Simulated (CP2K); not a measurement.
# CH7NO2Si (SMILES OCN[SiH2]O): PM6

Aim: the vertical singlet–triplet gap of CH7NO2Si at PM6, from 2 runs. 

Program for the calculation: CP2K 2026.2.

4 further runs of the same task are left out: 2 that didn't finish, 2 set aside as unsound or not needed.

### Step 1. The structure to begin with

CH7NO2Si: 12 atoms, total charge 0, spin state singlet. SMILES: `OCN[SiH2]O`. Geometry: a rough force-field guess. This is one conformer, not always the lowest.

Bond lengths: O1–C2 1.390 Å, C2–N3 1.411 Å, N3–Si4 1.781 Å, Si4–O5 1.658 Å, O1–H6 0.997 Å, C2–H7 1.085 Å, C2–H8 1.096 Å, N3–H9 1.060 Å, Si4–H10 1.456 Å, Si4–H11 1.441 Å, O5–H12 0.977 Å. Some angles: O1–C2–N3 106.4°, C2–N3–Si4 125.4°, N3–Si4–O5 100.0°, O1–C2–H7 112.6°, O1–C2–H8 108.1°, N3–C2–H7 109.6°, N3–C2–H8 111.1°, C2–O1–H6 105.6°, C2–N3–H9 109.0°, Si4–N3–H9 106.3°.

### Step 2. The energy at PM6

Contents of calc.inp:

```
&FORCE_EVAL
  METHOD Quickstep
  &DFT
    # Quickstep
    &QS
      METHOD PM6
      EPS_DEFAULT 1.0E-10
      &SE
        &COULOMB
          CUTOFF [angstrom] 50
          RC_RANGE [angstrom] 0
        &END
        &EXCHANGE
          CUTOFF [angstrom] 50
          RC_RANGE [angstrom] 0
        &END
      &END
    &END
    &POISSON
      PERIODIC NONE
      POISSON_SOLVER ANALYTIC
    &END
    &SCF
      SCF_GUESS ATOMIC
      EPS_SCF 1.0E-07
      MAX_SCF 150
      &DIAGONALIZATION
        ALGORITHM STANDARD
      &END
      &MIXING
        METHOD DIRECT_P_MIXING
        ALPHA 0.4
      &END
    &END
    &PRINT
      &MOMENTS
        PERIODIC F
        REFERENCE COM
        MAX_MOMENT 1
      &END
      &MO ON
        ENERGIES T
        OCCUPATION_NUMBERS T
        NDIGITS 6
        &EACH
          QS_SCF 0
        &END
        ADD_LAST NUMERIC
      &END
      &HIRSHFELD OFF
      &END
    &END
  &END
  &SUBSYS
    # box in angstrom
    &CELL
      ABC 13.1 11.8 10.6
      PERIODIC NONE
    &END
    &COORD
      O      4.765700     4.559700     5.773800
      C      5.787200     4.916500     4.900700
      N      6.750900     5.600900     5.671700
      Si     8.404500     5.995200     5.141000
      O      8.073000     7.140900     3.989300
      H      3.998700     4.293900     5.194600
      H      5.443000     5.556900     4.095500
      H      6.205200     3.998100     4.471600
      H      6.847800     5.117800     6.610700
      H      9.101300     6.537000     6.298800
      H      8.932900     4.780200     4.574900
      H      7.414900     7.801900     4.281100
    &END
  &END
&END
&GLOBAL
  PROJECT_NAME calc
  RUN_TYPE ENERGY
  PRINT_LEVEL MEDIUM
&END
```

Command:

```console
$ OMP_NUM_THREADS=1 cp2k.psmp -i calc.inp > calc.out 2>&1
```

Standard output, cut to the lines that bear on the results:

```text
CP2K| version string:                                       CP2K version 2026.2
[...]
 GLOBAL| Method name                                                        CP2K
[...]
 GLOBAL| Run type                                                         ENERGY
[...]
                             - Atoms:                                         12
[...]
                             - Spherical basis functions:                     32
[...]
 Number of electrons:                                                         32
[...]
     1 P_Mix/Diag. 0.40E+00    0.0     0.71297509       -30.9155064315 -3.09E+01
[...]
    20 DIIS/Diag.  0.19E-07    0.0     0.00000006       -38.7532455862 -1.14E-13
  *** SCF run converged in    20 steps ***
  Core-core repulsion energy [eV]:                           2360.38179978794915
  Core Hamiltonian energy [eV]:                             -1747.50407137277693
  Two-electron integral energy [eV]:                        -3334.81433949768552
  Electronic energy [eV]:                                   -3414.91124112161970
  Total energy [eV]:                                        -1054.52944133367055
  Atomic reference energy [eV]:                              1049.55624308329971
  Heat of formation [kcal/mol]:                              -114.68468521663517
[...]
 SE_DIPOLE| Moment [Debye]          0.65487516       0.58067271       0.75598155
 SE_DIPOLE| Derivative [a.u.]       0.00000000       0.00000000       0.00000000
 ENERGY| Total FORCE_EVAL ( QS ) energy [hartree]            -38.753245586206845
[...]
```

Wall time 1.3 s (1 thread of Intel Xeon Platinum 8259CL at 2.50GHz (Skylake/Cascade Lake), shared host); peak memory 0.19 GiB.

### Step 3. The triplet at the same level

Contents of mol.inp:

```
&FORCE_EVAL
  METHOD QUICKSTEP
  &DFT
    MULTIPLICITY 3
    SPIN_POLARIZED T
    &QS
      METHOD PM6
      EPS_DEFAULT 1.0E-10
      &SE
        &COULOMB
          CUTOFF [angstrom] 50
          RC_RANGE [angstrom] 0
        &END COULOMB
        &EXCHANGE
          CUTOFF [angstrom] 50
          RC_RANGE [angstrom] 0
        &END EXCHANGE
      &END SE
    &END QS
    &POISSON
      PERIODIC NONE
      POISSON_SOLVER ANALYTIC
    &END POISSON
    &SCF
      SCF_GUESS ATOMIC
      EPS_SCF 1.0E-07
      MAX_SCF 150
      ADDED_MOS 2
      &DIAGONALIZATION
        ALGORITHM STANDARD
      &END DIAGONALIZATION
      &MIXING
        METHOD DIRECT_P_MIXING
        ALPHA 0.4
      &END MIXING
    &END SCF
    &PRINT
      &MOMENTS
        PERIODIC F
        REFERENCE COM
        MAX_MOMENT 1
      &END MOMENTS
      &MO ON
        ENERGIES T
        OCCUPATION_NUMBERS T
        NDIGITS 6
        &EACH
          QS_SCF 0
        &END EACH
        ADD_LAST NUMERIC
      &END MO
      &HIRSHFELD OFF
      &END HIRSHFELD
    &END PRINT
  &END DFT
  &SUBSYS
    &CELL
      ABC 13.1 11.8 10.6
      PERIODIC NONE
    &END CELL
    &COORD
      O      4.765700     4.559700     5.773800
      C      5.787200     4.916500     4.900700
      N      6.750900     5.600900     5.671700
      Si     8.404500     5.995200     5.141000
      O      8.073000     7.140900     3.989300
      H      3.998700     4.293900     5.194600
      H      5.443000     5.556900     4.095500
      H      6.205200     3.998100     4.471600
      H      6.847800     5.117800     6.610700
      H      9.101300     6.537000     6.298800
      H      8.932900     4.780200     4.574900
      H      7.414900     7.801900     4.281100
    &END COORD
  &END SUBSYS
&END FORCE_EVAL

&GLOBAL
  PROJECT mol
  RUN_TYPE ENERGY
  PRINT_LEVEL MEDIUM
&END GLOBAL
```

Command:

```console
$ OMP_NUM_THREADS=1 cp2k.psmp mol.inp > mol.out
```

Standard output, cut to the lines that bear on the results:

```text
CP2K| version string:                                       CP2K version 2026.2
[...]
 GLOBAL| Method name                                                        CP2K
[...]
 GLOBAL| Run type                                                         ENERGY
[...]
                             - Atoms:                                         12
[...]
                             - Spherical basis functions:                     32
[...]
 Number of electrons:                                                         17
[...]
     1 P_Mix/Diag. 0.40E+00    0.0     0.37296581       -30.9155064315 -3.09E+01
[...]
    57 DIIS/Diag.  0.52E-07    0.0     0.00000010       -38.6263227552 -1.42E-13
  *** SCF run converged in    57 steps ***
  Core-core repulsion energy [eV]:                           2360.38179978794915
  Core Hamiltonian energy [eV]:                             -1737.34456305002482
  Two-electron integral energy [eV]:                        -3348.22586439131510
  Electronic energy [eV]:                                   -3411.45749524568237
  Total energy [eV]:                                        -1051.07569545773322
  Atomic reference energy [eV]:                              1049.55624308329971
  Heat of formation [kcal/mol]:                               -35.03940693507888
[...]
 SE_DIPOLE| Moment [Debye]          1.80531212       0.77188267       0.37546208
 SE_DIPOLE| Derivative [a.u.]       0.00000000       0.00000000       0.00000000
 ENERGY| Total FORCE_EVAL ( QS ) energy [hartree]            -38.626322755154092
[...]
```

Wall time 1.3 s (1 thread of Intel Xeon Platinum 8259CL at 2.50GHz (Skylake/Cascade Lake), shared host); peak memory 0.19 GiB.

### Step 4. Summary of results

At PM6:

```
                                        quantity            value
                           singlet: total energy     -38.75325 Eh
                          singlet: dipole moment           1.16 D
                            singlet: HOMO energy         -9.38 eV
                      singlet: heat of formation  -114.7 kcal/mol
                           triplet: total energy     -38.62632 Eh
                          triplet: dipole moment           2.00 D
     triplet: HOMO energy (highest over α and β)         -5.61 eV
      triplet: LUMO energy (lowest over α and β)         -1.85 eV
                      triplet: heat of formation   -35.0 kcal/mol
vertical energy of the triplet above the singlet         3.454 eV
```

In words: At this shape the triplet lies 3.45 eV (80 kcal/mol) above the singlet.
